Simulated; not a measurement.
# NbTe2: from a guess to a relaxed structure, part 3 of 4

Where does this trial cell of NbTe2 go when cell and atoms are let free?

DFT PBE, scalar-relativistic, plane waves, PAW.

**4. Coarse relaxation, continued**

The end of the coarse run is made exact in the group found at a tolerance of 0.06 Å and reduced to its primitive cell.

The input, input.yaml:

```yaml
crystal:
  lattice:
    - [5.3174527321, 0.0, 0.0]
    - [-2.6587263661, 4.6050491494, 0.0]
    - [0.0, 0.0, 6.3847880405]
  atoms:
    - { symbol: Nb, position: [0.0, 0.0, 0.1869321824] }
    - { symbol: Nb, position: [0.0, 0.0, 0.8130678176] }
    - { symbol: Te, position: [0.3333333333, 0.6666666667, 0.2481543879] }
    - { symbol: Te, position: [0.6666666667, 0.3333333333, 0.2481543879] }
    - { symbol: Te, position: [0.6666666667, 0.3333333333, 0.7518456121] }
    - { symbol: Te, position: [0.3333333333, 0.6666666667, 0.7518456121] }
basis:
  ecutwfc: 420
kpoints:
  mp_grid: { grid: [6, 6, 4] }
hamiltonian:
  xc: pbe
scf:
  occupations: { method: gaussian, width: 0.1 }
  lower_state_search: "off"
output:
  forces: true
  stress: true
  eigenvalues: true
relax:
  adjacent_minimum: "off"
  f_tol: 0.04
  max_steps: 70
  cell: { stress_tol: 0.4 }
```

The run is started by

```sh
> dft run input.yaml --threads 1 --pin off --max-ram 2560MiB --backend cpu --events-out ev --progress --plain --runs-dir out
```

Output:

```text
Warning: RAYON_NUM_THREADS=1 ignored (pool sized by the plan → 1); use --threads N
Engine: dft, x86_64-unknown-linux-gnu
Pseudopotentials: kind: paw
Pseudopotential: Nb, paw, valence charge 13, recommended cutoff 420 eV (normal), Nb.paw
Pseudopotential: Te, paw, valence charge 16, recommended cutoff 420 eV (normal), Te.paw
Functional definition: PBE
  parameter kappa = 0.804
  parameter beta = 0.06672455060314922
  exchange = pbe_x(kappa = kappa, mu = beta*pi^2/3)
  correlation = pbe_c(beta = beta)
Crystal: 6 atoms, lattice volume = 156.345 Å³
Basis set: ecut = 420 eV, 3063 PW (Γ), exchange–correlation on 72×72×90 points (8 copies of the dense FFT grid, shifted against one another)
Bands: 54, of which v1, the nominal top of the filled ones, is band 45 counted from 1 (44 counted from 0)
Symmetry: 24 space group operations
Space group: P6/mmm (ITA 191), of the structure as read, at distance tolerance 5.4e-5 Å
k-points: 21 of 144
Non-local potential: Nb, projectors of the file, l = 0: 3, l = 1: 2, l = 2: 2, l = 3: 1
Non-local potential: Te, projectors of the file, l = 0: 2, l = 1: 2, l = 2: 2, l = 3: 2
PAW form: soft (Blöchl's): semilocal exchange-correlation on the pseudo side does not see the compensation charge
PAW one-centre angular grid: Nb, 590 points (default); XC on 64 Gauss nodes
PAW one-centre angular grid: Te, 590 points (default); XC on 64 Gauss nodes
Initial density: superposition of atomic densities (neutral atoms: chi_scale 0, normalization atom), corrected by the library's trained network
Initial wavefunctions: pseudopotential atomic-orbital guess
Functional: x = pbe(κ = 0.804, μ = 0.2195149727645171), c = pbe(β = 0.06672455060314922)
SCF iter   1: F=—  HF=-37023.126708 eV  |F-HF|=—  |Δ(HF+E_count)|=         —  Δρ=8.93e-3  dr2=3.51e-1  ethr=1.77e-3  ⟨swp⟩=7.0  Hψ=4436  notcnv=0
preconditioner: auto → Kerker (q_TF=auto, 2.488 Å⁻¹)  [metal: Δε(μ)=0.026 eV  Ē_g=6.889 eV  σ=0.100 eV  W_gap=0.14  n_scr=40 (ndim 8)  ℏωp=17.3 eV  f_vac=0.000  D(μ)=1.96/eV (n_scr^D=8)]
SCF iter   2: F=—  HF=-37023.090397 eV  |F-HF|=—  |Δ(HF+E_count)|=   3.63e-2  Δρ=5.32e-3  dr2=1.24e-1  ethr=3.90e-4  ⟨swp⟩=1.1  Hψ=1327  notcnv=0
SCF iter   3: F=—  HF=-37023.070884 eV  |F-HF|=—  |Δ(HF+E_count)|=   1.95e-2  Δρ=7.87e-4  dr2=2.48e-3  ethr=1.38e-4  ⟨swp⟩=2.0  Hψ=1319  notcnv=0
SCF iter   4: F=—  HF=-37023.070560 eV  |F-HF|=—  |Δ(HF+E_count)|=   3.24e-4  Δρ=3.05e-4  dr2=3.90e-4  ethr=2.76e-6  ⟨swp⟩=2.0  Hψ=1671  notcnv=0  defer=16
SCF iter   5: F=—  HF=-37023.070527 eV  |F-HF|=—  |Δ(HF+E_count)|=   3.28e-5  Δρ=1.12e-4  dr2=3.40e-5  ethr=4.34e-7  ⟨swp⟩=2.0  Hψ=1357  notcnv=0  defer=16
SCF iter   6: F=—  HF=-37023.070521 eV  |F-HF|=—  |Δ(HF+E_count)|=   6.49e-6  Δρ=4.15e-5  dr2=4.64e-6  ethr=3.78e-8  ⟨swp⟩=2.9  Hψ=2099  notcnv=0  defer=33
SCF iter   7: F=—  HF=-37023.070522 eV  |F-HF|=—  |Δ(HF+E_count)|=   1.17e-6  Δρ=1.07e-5  dr2=4.27e-7  ethr=5.15e-9  ⟨swp⟩=2.7  Hψ=1846  notcnv=0  defer=34
SCF iter   8: F=-37023.070522 eV  HF=-37023.070522 eV  |F-HF|=3.69e-8  |Δ(HF+E_count)|=   9.24e-8  Δρ=4.13e-6  dr2=9.08e-8  ethr=1.11e-10  ⟨swp⟩=10.7  Hψ=4725  notcnv=0
SCF 1 converged in 8 iterations: F = -37023.070522 eV  dr2 = 9.08e-8
relax step   1: F+E_penalty+E_count = -37023.07052192 eV  Δ(F+E_penalty+E_count) = +0.000e0 eV  max|allowed force component| = 8.824e-2 eV/Å  Δτ_max = 0.0000 Å  P = -0.095 GPa  Ω = 156.345 Å³  (8 SCF iters, dr2 threshold 1.00e-7 eV, accepted)
Crystal: 6 atoms, lattice volume = 155.142 Å³
Basis set: ecut = 420 eV, 3039 PW (Γ), exchange–correlation on 72×72×90 points (8 copies of the dense FFT grid, shifted against one another)
Initial density: handed on by an earlier stage of this run
Initial wavefunctions: those handed on with the density
iter 1 solved again at ethr=4.76e-6 eV; its pass at ethr=3.10e-3 eV (dr2=4.28e-3 eV) is discarded
SCF iter   1: F=—  HF=-37023.070755 eV  |F-HF|=—  |Δ(HF+E_count)|=         —  Δρ=1.17e-3  dr2=4.16e-3  ethr=4.76e-6  ⟨swp⟩=2.1  Hψ=5833  notcnv=0
preconditioner: auto → Resta (q_TF=auto, 2.492 Å⁻¹)  ε∞=7.2  [insulator: Δε(μ)=0.186 eV  Ē_g=6.961 eV  σ=0.100 eV  W_gap=0.81  n_scr=40 (ndim 8)  ℏωp=17.4 eV  f_vac=0.000  D(μ)=1.01/eV (n_scr^D=2)  ε∞_Penn≈7.2]
SCF iter   2: F=—  HF=-37023.070134 eV  |F-HF|=—  |Δ(HF+E_count)|=   6.21e-4  Δρ=6.51e-4  dr2=9.90e-4  ethr=4.62e-6  ⟨swp⟩=2.1  Hψ=1292  notcnv=0
SCF iter   3: F=—  HF=-37023.070028 eV  |F-HF|=—  |Δ(HF+E_count)|=   1.05e-4  Δρ=1.47e-4  dr2=5.45e-5  ethr=1.10e-6  ⟨swp⟩=2.0  Hψ=1407  notcnv=0
SCF iter   4: F=—  HF=-37023.070056 eV  |F-HF|=—  |Δ(HF+E_count)|=   2.74e-5  Δρ=3.91e-5  dr2=3.26e-6  ethr=6.05e-8  ⟨swp⟩=2.0  Hψ=1494  notcnv=0
iter 5 did not close the SCF: its close was put off for the readings that it lacked (scf_convergence_deferred on its scf_iter line)
SCF iter   5: F=-37023.070057 eV  HF=-37023.070056 eV  |F-HF|=9.37e-8  |Δ(HF+E_count)|=   6.84e-7  Δρ=1.28e-5  dr2=2.65e-7  ethr=3.62e-9  ⟨swp⟩=2.8  Hψ=2067  notcnv=0
SCF iter   6: F=-37023.070057 eV  HF=-37023.070057 eV  |F-HF|=2.39e-9  |Δ(HF+E_count)|=   1.35e-7  Δρ=2.35e-6  dr2=1.14e-8  ethr=2.94e-10  ⟨swp⟩=3.5  Hψ=4124  notcnv=0
SCF 2 converged in 6 iterations: F = -37023.070057 eV  dr2 = 1.14e-8
relax step   2: F+E_penalty+E_count = -37023.07005658 eV  Δ(F+E_penalty+E_count) = +4.653e-4 eV  max|allowed force component| = 1.254e-1 eV/Å  Δτ_max = 0.0271 Å  P = +0.154 GPa  Ω = 155.142 Å³  energy of the carried Pulay correction = +2.094e-4 eV  (6 SCF iters, dr2 threshold 4.87e-7 eV, rejected (line search))
Crystal: 6 atoms, lattice volume = 155.875 Å³
iter 1 solved again at ethr=1.94e-6 eV; its pass at ethr=3.10e-3 eV (dr2=1.75e-3 eV) is discarded
SCF iter   1: F=—  HF=-37023.074222 eV  |F-HF|=—  |Δ(HF+E_count)|=         —  Δρ=6.78e-4  dr2=1.85e-3  ethr=1.94e-6  ⟨swp⟩=2.5  Hψ=5007  notcnv=0
preconditioner: auto → Resta (q_TF=auto, 2.490 Å⁻¹)  ε∞=7.2  [insulator: Δε(μ)=0.188 eV  Ē_g=6.952 eV  σ=0.100 eV  W_gap=0.82  n_scr=40 (ndim 8)  ℏωp=17.3 eV  f_vac=0.000  D(μ)=1.19/eV (n_scr^D=2)  ε∞_Penn≈7.2]
SCF iter   2: F=—  HF=-37023.073963 eV  |F-HF|=—  |Δ(HF+E_count)|=   2.59e-4  Δρ=3.70e-4  dr2=3.88e-4  ethr=1.94e-6  ⟨swp⟩=2.0  Hψ=1334  notcnv=0
SCF iter   3: F=—  HF=-37023.073915 eV  |F-HF|=—  |Δ(HF+E_count)|=   4.82e-5  Δρ=9.66e-5  dr2=2.55e-5  ethr=4.31e-7  ⟨swp⟩=2.0  Hψ=1402  notcnv=0
SCF iter   4: F=—  HF=-37023.073923 eV  |F-HF|=—  |Δ(HF+E_count)|=   7.28e-6  Δρ=2.95e-5  dr2=1.88e-6  ethr=2.83e-8  ⟨swp⟩=2.1  Hψ=1514  notcnv=0
SCF iter   5: F=—  HF=-37023.073925 eV  |F-HF|=—  |Δ(HF+E_count)|=   2.05e-6  Δρ=8.67e-6  dr2=1.10e-7  ethr=2.08e-9  ⟨swp⟩=2.0  Hψ=2032  notcnv=0
SCF iter   6: F=—  HF=-37023.073925 eV  |F-HF|=—  |Δ(HF+E_count)|=   6.22e-8  Δρ=1.63e-6  dr2=4.00e-9  ethr=1.22e-10  ⟨swp⟩=2.0  Hψ=1497  notcnv=0
SCF iter   7: F=-37023.073925 eV  HF=-37023.073925 eV  |F-HF|=8.73e-11  |Δ(HF+E_count)|=   3.37e-9  Δρ=3.90e-7  dr2=2.86e-10  ethr=4.27e-12  ⟨swp⟩=5.3  Hψ=4112  notcnv=0
SCF 3 converged in 7 iterations: F = -37023.073925 eV  dr2 = 2.86e-10
relax step   3: F+E_penalty+E_count = -37023.07392467 eV  Δ(F+E_penalty+E_count) = -3.403e-3 eV  max|allowed force component| = 1.233e-2 eV/Å  Δτ_max = 0.0108 Å  P = -0.036 GPa  Ω = 155.875 Å³  energy of the carried Pulay correction = +8.168e-5 eV  (7 SCF iters, accepted)
Initial wavefunctions: pseudopotential atomic-orbital guess (no wavefunctions were taken with the density)
iter 1 solved again at ethr=5.04e-8 eV; its pass at ethr=3.10e-3 eV (dr2=4.53e-5 eV) is discarded
SCF iter   1: F=—  HF=-37023.073795 eV  |F-HF|=—  |Δ(HF+E_count)|=         —  Δρ=5.77e-5  dr2=1.11e-7  ethr=5.04e-8  ⟨swp⟩=4.3  Hψ=7770  notcnv=0
preconditioner: auto → Resta (q_TF=auto, 2.490 Å⁻¹)  ε∞=7.2  [insulator: Δε(μ)=0.184 eV  Ē_g=6.950 eV  σ=0.100 eV  W_gap=0.81  n_scr=40 (ndim 8)  ℏωp=17.3 eV  f_vac=0.000  D(μ)=1.18/eV (n_scr^D=2)  ε∞_Penn≈7.2]
SCF iter   2: F=—  HF=-37023.073828 eV  |F-HF|=—  |Δ(HF+E_count)|=   3.36e-5  Δρ=2.92e-5  dr2=2.84e-8  ethr=1.24e-10  ⟨swp⟩=2.1  Hψ=1957  notcnv=0
iter 3 did not close the SCF: its close was put off for the readings that it lacked (scf_convergence_deferred on its scf_iter line)
SCF iter   3: F=-37023.073839 eV  HF=-37023.073839 eV  |F-HF|=5.52e-9  |Δ(HF+E_count)|=   1.07e-5  Δρ=6.94e-7  dr2=5.65e-11  ethr=3.16e-11  ⟨swp⟩=1.0  Hψ=1134  notcnv=0
iter 4 did not close the SCF: its close was put off for the readings that it lacked (scf_convergence_deferred on its scf_iter line)
SCF iter   4: F=-37023.073839 eV  HF=-37023.073839 eV  |F-HF|=1.46e-11  |Δ(HF+E_count)|=   5.58e-9  Δρ=8.87e-8  dr2=8.67e-12  ethr=1.00e-12  ⟨swp⟩=1.4  Hψ=1167  notcnv=0
iter 5 did not close the SCF: its close was put off for the readings that it lacked (scf_convergence_deferred on its scf_iter line)
SCF iter   5: F=-37023.073839 eV  HF=-37023.073839 eV  |F-HF|=1.46e-11  |Δ(HF+E_count)|=  2.18e-11  Δρ=1.81e-8  dr2=8.01e-13  ethr=1.00e-12  ⟨swp⟩=1.0  Hψ=1134  notcnv=0
iter 6 did not close the SCF: its close was put off for the readings that it lacked (scf_convergence_deferred on its scf_iter line)
SCF iter   6: F=-37023.073839 eV  HF=-37023.073839 eV  |F-HF|=1.46e-11  |Δ(HF+E_count)|=    0.00e0  Δρ=5.08e-9  dr2=5.72e-14  ethr=1.00e-12  ⟨swp⟩=1.0  Hψ=1134  notcnv=0
SCF iter   7: F=-37023.073839 eV  HF=-37023.073839 eV  |F-HF|=0.00e0  |Δ(HF+E_count)|=  1.46e-11  Δρ=1.10e-9  dr2=2.72e-15  ethr=1.00e-12  ⟨swp⟩=1.9  Hψ=2665  notcnv=0
SCF 4 converged in 7 iterations: F = -37023.073839 eV  dr2 = 2.72e-15
relax step   4: F+E_penalty+E_count = -37023.07383897 eV  Δ(F+E_penalty+E_count) = +8.570e-5 eV  max|allowed force component| = 1.233e-2 eV/Å  Δτ_max = 0.0000 Å  P = -0.036 GPa  Ω = 155.875 Å³  stress off target by 1.27e-1 GPa  SCF on the basis re-selected at this cell (its energy is not comparable with the rows above)  (7 SCF iters)
basis re-selected at this cell: Δ(F+E_penalty+E_count) = +8.570e-5 eV, ΔP = +0.000 GPa vs the last step (what re-selecting the basis moved, of the pressure what is left beyond the Pulay correction that the steps carried, after the strain that the cell walked since its last selection, with what the two solves' SCF thresholds leave and, on support functions, any second-order correction that the steps lacked; it is no measure of the basis error at this ecutwfc). This SCF's stress stands 1.27e-1 GPa from its target on what of the cell is left free (relax.cell.stress_tol is 4.00e-1 GPa) and its largest allowed force component is 1.23e-2 eV/Å (relax.f_tol is 4.00e-2 eV/Å): within both
SCF converged after 7 iterations
Free energy (F): -37023.073839 eV
Harris-Foulkes:  -37023.073839 eV  (|F-HF|=0.00e0)
Internal energy: -37023.067950 eV  (E = F + TS)
E sigma→0 (E₀):  -37023.070894 eV
Entropy (-TS):   -0.005889 eV (-0.982 meV/atom)
Fermi energy:    12.453289 eV
--- Per-component energies (eV) ---
  E_band       = -1119.295139
  E_kinetic    = 1510.733111
  E_local      = -6145.564622  (includes V_loc(G=0)·N_el)
  E_nonlocal   = -996.454338
  E_hartree    = 3544.290553
  E_xc         = -847.025324
  E_vxc        = -841.066819  (∫ρ·V_xc dr)
  E_paw        = -24797.308290  (= ΣΔE_a)
  E_vpaw       = -1735.522924  (= ΣTr[D̂ρ^β])
  E_aug_tail   = -0.000651  (compensation charges beyond the density's cutoff)
  E_ewald      = -9291.738389
  E_smearing   = -0.005889  (= −TS)
  E_closure    = 0.000000  (closes the sum)
  Σ components = -37023.073839   (vs F -37023.073839, Δ=0.00e0)
--- Forces (eV/Å), atoms counted from 1 ---
  atom   1  Nb     0.00000000     0.00000000    -0.00125426
  atom   2  Nb     0.00000000     0.00000000     0.00125426
  atom   3  Te     0.00000000    -0.00000000     0.01233357
  atom   4  Te    -0.00000000     0.00000000     0.01233357
  atom   5  Te    -0.00000000     0.00000000    -0.01233357
  atom   6  Te     0.00000000    -0.00000000    -0.01233357
  max |Σ_I F_I| component: 9.25e-18 eV/Å
--- Stress (GPa, compression-positive) ---
        0.009799       0.000000       0.000000
        0.000000       0.009799       0.000000
        0.000000       0.000000      -0.127048
  P = ⅓ Tr σ = -0.0358 GPa (-0.358 kbar)
--- Band table (eV; the first three rows and the last of 21) ---
  k-point 0: bands = ["-42.2843", "-41.9653", "-24.9100", "-24.8720", "-24.8634", "-24.8634", "-24.8471", "-24.8453", "-24.8453", "-24.8447", "-24.8447", "-24.8341", "-24.8341", "-24.8325", "-24.8325", "-24.8285", "-24.8285", "-24.8076", "-24.8020", "-24.8020", "-24.8005", "-24.8005", "-18.9339", "-18.4554", "-18.4554", "-18.2078", "-18.2078", "-17.1479", "-1.4599", "0.2865", "2.0678", "3.9595", "6.2162", "6.8028", "6.8028", "8.2072", "8.2072", "9.2538", "10.4915", "10.4915", "11.2781", "11.2873", "11.2873", "11.9921", "11.9921", "13.2815", "14.0927", "14.0927", "14.1878", "15.3820", "15.3820", "15.9781", "15.9781", "15.9848"]
  k-point 1: bands = ["-42.2840", "-41.9656", "-24.9008", "-24.8626", "-24.8608", "-24.8608", "-24.8563", "-24.8480", "-24.8480", "-24.8423", "-24.8423", "-24.8339", "-24.8339", "-24.8327", "-24.8327", "-24.8309", "-24.8309", "-24.8171", "-24.8018", "-24.8018", "-24.8007", "-24.8007", "-18.9275", "-18.4548", "-18.4548", "-18.2085", "-18.2085", "-17.1564", "-1.2757", "-0.0799", "2.2590", "3.5391", "6.9570", "6.9570", "7.0415", "7.9539", "7.9539", "10.1466", "10.6376", "10.6376", "11.2697", "11.2697", "11.3066", "11.8227", "11.8227", "11.9910", "14.2272", "14.3443", "14.3443", "14.7546", "15.2052", "15.2052", "15.8126", "15.8126"]
  k-point 2: bands = ["-42.2837", "-41.9659", "-24.8788", "-24.8784", "-24.8545", "-24.8545", "-24.8543", "-24.8543", "-24.8401", "-24.8397", "-24.8367", "-24.8367", "-24.8365", "-24.8365", "-24.8333", "-24.8333", "-24.8333", "-24.8333", "-24.8013", "-24.8013", "-24.8012", "-24.8012", "-18.9210", "-18.4542", "-18.4542", "-18.2091", "-18.2091", "-17.1650", "-0.8031", "-0.7129", "2.7813", "2.8221", "7.2687", "7.2687", "7.5495", "7.5495", "9.0062", "9.0853", "10.9143", "10.9143", "11.1146", "11.1146", "11.6639", "11.6639", "12.2405", "12.2465", "12.2570", "14.3130", "14.7058", "14.7058", "14.7538", "14.9256", "14.9256", "15.6608"]
  k-point 20: bands = ["-42.2837", "-41.9658", "-24.8683", "-24.8683", "-24.8680", "-24.8680", "-24.8563", "-24.8562", "-24.8536", "-24.8534", "-24.8456", "-24.8456", "-24.8454", "-24.8454", "-24.8349", "-24.8347", "-24.8083", "-24.8083", "-24.8082", "-24.8082", "-24.7794", "-24.7794", "-18.9207", "-18.4585", "-18.4585", "-18.2129", "-18.2129", "-17.1646", "0.6210", "0.6210", "0.6655", "0.6655", "6.3927", "6.6147", "9.7280", "9.7280", "10.0154", "10.0154", "10.1366", "10.1366", "10.3667", "10.3667", "12.2708", "12.6112", "12.6112", "13.4161", "13.5364", "13.5364", "14.0028", "14.0028", "14.3239", "14.4830", "14.5949", "15.0794"]
--- Relaxed structure (3 steps of the walk, 2 accepted, 1 SCFs on fresh bases) ---
  F+E_penalty+E_count = -37023.07383897 eV   max|allowed force component| = 1.233e-2 eV/Å   (the final SCF, on the basis selected at the relaxed cell)
  cell:  # Å, volume = 155.8749 Å³
    - [5.319359576754353, 2.887786764034522e-11, 0.0]
    - [-2.6596797884021854, 4.60670052531887, 0.0]
    - [0.0, 0.0, 6.361022055872621]
  atoms:
    - { symbol: Nb, position: [-3.4763109145294984e-36, -2.6138835356182333e-36, 0.18781161873710142] }
    - { symbol: Nb, position: [-5.90155365482058e-36, -7.84165060688308e-36, 0.8121883812628987] }
    - { symbol: Te, position: [0.3333333333333333, 0.6666666666666666, 0.24984893731162944] }
    - { symbol: Te, position: [0.6666666666666667, 0.3333333333333333, 0.24984893731162944] }
    - { symbol: Te, position: [0.6666666666666667, 0.3333333333333333, 0.7501510626883706] }
    - { symbol: Te, position: [0.3333333333333333, 0.6666666666666666, 0.7501510626883706] }
```

Wall time 14 s (1 thread of AMD EPYC 9R45 (Zen 5), shared host); peak memory 0.55 GiB.

Step by step:

```csv
step,E - E(step 1) (eV/cell),largest force component (eV/Å),pressure (GPa),volume (Å³)
1,0.0000,0.0882,-0.09,156.35
2,0.0005,0.1254,0.15,155.14
3,-0.0034,0.0123,-0.04,155.87
4,-0.0033,0.0123,-0.04,155.87
```

Step 1 is the start. Step 4 repeats the geometry before it on a plane-wave basis chosen anew for that cell, so its energy need not be comparable with the rows above. Step 2 was tried and not accepted.

|  | before | after | change |
| --- | --- | --- | --- |
| a (Å) | 5.317 | 5.319 | 0.0 % |
| b (Å) | 5.317 | 5.319 | 0.0 % |
| c (Å) | 6.385 | 6.361 | -0.4 % |
| volume (Å³/atom) | 26.06 | 25.98 | -0.3 % |
| shortest distance (Å) | 2.387 | 2.389 | +0.1 % |
| space group (0.01 Å) | P6/mmm | P6/mmm | same |

The run keeps the 24 symmetry operations of the start, so it could not have lowered the symmetry.

**5. Spin check on a coarse mesh**

The input, input.yaml:

```yaml
crystal:
  lattice:
    - [5.3193595768, 0.0, 0.0]
    - [-2.6596797884, 4.6067005253, 0.0]
    - [0.0, 0.0, 6.3610220559]
  atoms:
    - { symbol: Nb, position: [0.0, 0.0, 0.1878116187], spin: 1.0 }
    - { symbol: Nb, position: [0.0, 0.0, 0.8121883813], spin: 1.0 }
    - { symbol: Te, position: [0.3333333333, 0.6666666667, 0.2498489373] }
    - { symbol: Te, position: [0.6666666667, 0.3333333333, 0.2498489373] }
    - { symbol: Te, position: [0.6666666667, 0.3333333333, 0.7501510627] }
    - { symbol: Te, position: [0.3333333333, 0.6666666667, 0.7501510627] }
basis:
  ecutwfc: 420
kpoints:
  mp_grid: { grid: [6, 6, 4] }
hamiltonian:
  xc: pbe
scf:
  occupations: { method: gaussian, width: 0.1 }
  lower_state_search: "off"
output:
  forces: true
  stress: true
  eigenvalues: true
  populations: true
magnetization:
  spin_polarized: true
```

The run is started by

```sh
> dft run input.yaml --threads 1 --pin off --max-ram 2560MiB --backend cpu --events-out ev --progress --plain --runs-dir out
```

Output, cut to the lines that bear on the results:

```text
[...]
SCF converged after 15 iterations
Magnetization: -0.0000 μB (45.0000 up, 45.0000 down)
Absolute magnetization: 0.0000 μB (∫|ρ↑−ρ↓|, with the PAW one-centre terms)
Spin contamination: 0.0000 ħ² per cell (⟨S²⟩ above its minimum at these occupations)
[...]
        0.000000       0.000000      -0.127041
  P = ⅓ Tr σ = -0.0358 GPa (-0.358 kbar)
--- Band table (eV; the first three rows and the last of 42) ---
[...]
--- Löwdin populations: 6 sites ---
  site symbol       q [e]    m [muB]
     0     Nb     12.9867     0.0000
     1     Nb     12.9867     0.0000
     2     Te     15.9067    -0.0000
     3     Te     15.9067    -0.0000
     4     Te     15.9067    -0.0000
     5     Te     15.9067    -0.0000
  spilling = 0.004442 (of n_electrons = 90.000000)
```

It took 11 s on 1 thread of AMD EPYC 9R45 (Zen 5), shared host; peak memory 0.64 GiB.

Per atom:

| atom | Löwdin electrons |
| --- | --- |
| Nb1 | 12.99 |
| Nb2 | 12.99 |
| Te3 | 15.91 |
| Te4 | 15.91 |
| Te5 | 15.91 |
| Te6 | 15.91 |

The Löwdin counts miss 0.40 of the 90 electrons, which the atomic orbitals do not span, so they are no charges.

The same cell is solved with trial moments on Nb. The largest site moment that stays is 0.00 μB and the cell's total 0.00 μB. The workflow keeps spin only above 0.25 μB on a site, so the next run goes without spin.

(Part 3 of 4 ends here.)
